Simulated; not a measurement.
# C2H6FSi: vertical energies of changing the electron count

The task is vertical energies of changing the electron count, for C2H6FSi.

Computed with an electronic-structure code, driven from Python. Level of theory: r2SCAN/cc-pVTZ.

## 1. The structure

Bond lengths: C1–Si2 1.748 Å, Si2–C3 1.817 Å, Si2–F4 1.545 Å, C1–H5 1.093 Å, C1–H6 1.123 Å, Si2–H7 1.497 Å, C3–H8 1.059 Å, C3–H9 1.146 Å, C3–H10 1.104 Å. Angles (14 of 15 angles, heavy atoms first): C1–Si2–C3 111.8°, C1–Si2–F4 109.9°, C3–Si2–F4 107.3°, C1–Si2–H7 109.8°, C3–Si2–H7 109.8°, F4–Si2–H7 108.3°, Si2–C1–H5 123.0°, Si2–C1–H6 121.3°, Si2–C3–H8 115.0°, Si2–C3–H9 113.1°, Si2–C3–H10 113.4°, H5–C1–H6 115.3°, H8–C3–H9 103.0°, H8–C3–H10 106.1°.

The script holds or builds the structure itself.

## 2. The code

ip_c2h6fsi.py reads:

```python
'''Vertical ionisation energy of C2H6FSi.'''

import dft


def energy(molecule, charge=0, unpaired=0):
    calc = molecule.calculation().basis(gaussian='cc-pVTZ').functional('r2scan')
    if charge:
        calc = calc.charge(charge)
    if unpaired:
        calc = calc.spin('collinear', total=unpaired)
    return calc.run().report['free_energy_ev']

GEOMETRY = '''
C    -1.04430    1.25110   -0.23060
Si   -0.12360   -0.17650   -0.64230
C     0.88240   -0.75620    0.75580
F    -1.08140   -1.32640   -1.02570
H    -0.60730    2.25290   -0.20180
H    -2.16060    1.21080   -0.11060
H     0.75880    0.11120   -1.81700
H     0.33860   -0.97700    1.63690
H     1.64700    0.01920    1.11260
H     1.47350   -1.66020    0.52560
'''

system = dft.Crystal.molecule()
for line in GEOMETRY.strip().splitlines():
    symbol, *xyz = line.split()
    system = system.atom(symbol, [float(v) for v in xyz])

# delta-SCF style differences, no relaxation
parent = energy(system, 0, 1)
cation = energy(system, 1, 0)
print(f'E(N)   = {parent:.5f} eV')
print(f'E(N-1) = {cation:.5f} eV  (0 unpaired)')
print(f'vertical ionisation energy {cation - parent:.3f} eV')
other = energy(system, 1, 2)
print(f'to the state with 2 unpaired electrons: {other - parent:.3f} eV')
```

## 3. The calls as engine input

The engine receives this input (first run):

```yaml
crystal:
  periodic: [false, false, false]
  atoms:
    - { symbol: C, position_ang: [-1.0443, 1.2511, -0.2306] }
    - { symbol: Si, position_ang: [-0.1236, -0.1765, -0.6423] }
    - { symbol: C, position_ang: [0.8824, -0.7562, 0.7558] }
    - { symbol: F, position_ang: [-1.0814, -1.3264, -1.0257] }
    - { symbol: H, position_ang: [-0.6073, 2.2529, -0.2018] }
    - { symbol: H, position_ang: [-2.1606, 1.2108, -0.1106] }
    - { symbol: H, position_ang: [0.7588, 0.1112, -1.817] }
    - { symbol: H, position_ang: [0.3386, -0.977, 1.6369] }
    - { symbol: H, position_ang: [1.647, 0.0192, 1.1126] }
    - { symbol: H, position_ang: [1.4735, -1.6602, 0.5256] }
basis:
  gaussian:
    orbitals: cc-pVTZ
hamiltonian:
  xc: r2scan
magnetization:
  spin_polarized: true
  initial_magnetization: 1.0
```

## 4. The run

Command:

```sh
$ python ip_c2h6fsi.py
```

Output:

```text
E(N)   = -12765.73786 eV
E(N-1) = -12756.34461 eV  (0 unpaired)
vertical ionisation energy 9.393 eV
to the state with 2 unpaired electrons: 11.166 eV
```

Wall time 1.7 min (1 thread of Arm Neoverse V2, shared host); peak memory 0.7 GiB.

## 5. Inputs of later runs

The engine's inputs for the other runs:

Run 2, against run 1:

```diff
@@ -19,3 +19 @@
-magnetization:
-  spin_polarized: true
-  initial_magnetization: 1.0
+total_charge: 1.0
```

Run 3, against run 1:

```diff
@@ -21 +21,2 @@
-  initial_magnetization: 1.0
+  initial_magnetization: 2.0
+total_charge: 1.0
```

## 6. Run by run

From the records of these 3 runs:

```
run              system  unpaired or total moment  energy (eV)  <S²>  SCF cycles  CPU time (s)
  1             C2H6FSi                         1  -12765.7379  0.76          18            14
  2  C2H6FSi, charge +1                   not set  -12756.3446  0.00          19           7.2
  3  C2H6FSi, charge +1                         2  -12754.5715  2.01          83            80
```

Totals carry meaning only in balanced differences at one level of theory.

## 7. Outcome

```
                  quantity     value
vertical ionisation energy  9.393 eV
             runs compared         3
```

In words: The ionisation energy is a difference of two total energies at the neutral geometry. In CPU time, run 3 cost about 11 times as much as run 2. The geometry is a force-field or estimated start, not a minimum of this method, and the basis set is short of its limit. All parts are taken at fixed geometry, without zero-point energy. At an unrelaxed start these energies can be a whole eV from those at the minimum, and a small affinity can change sign. The run takes the species as open-shell (spin multiplicity 2), which needn't be its ground state. Only the spin states typed were run; another state of an ion can lie lower, by up to an eV or two.
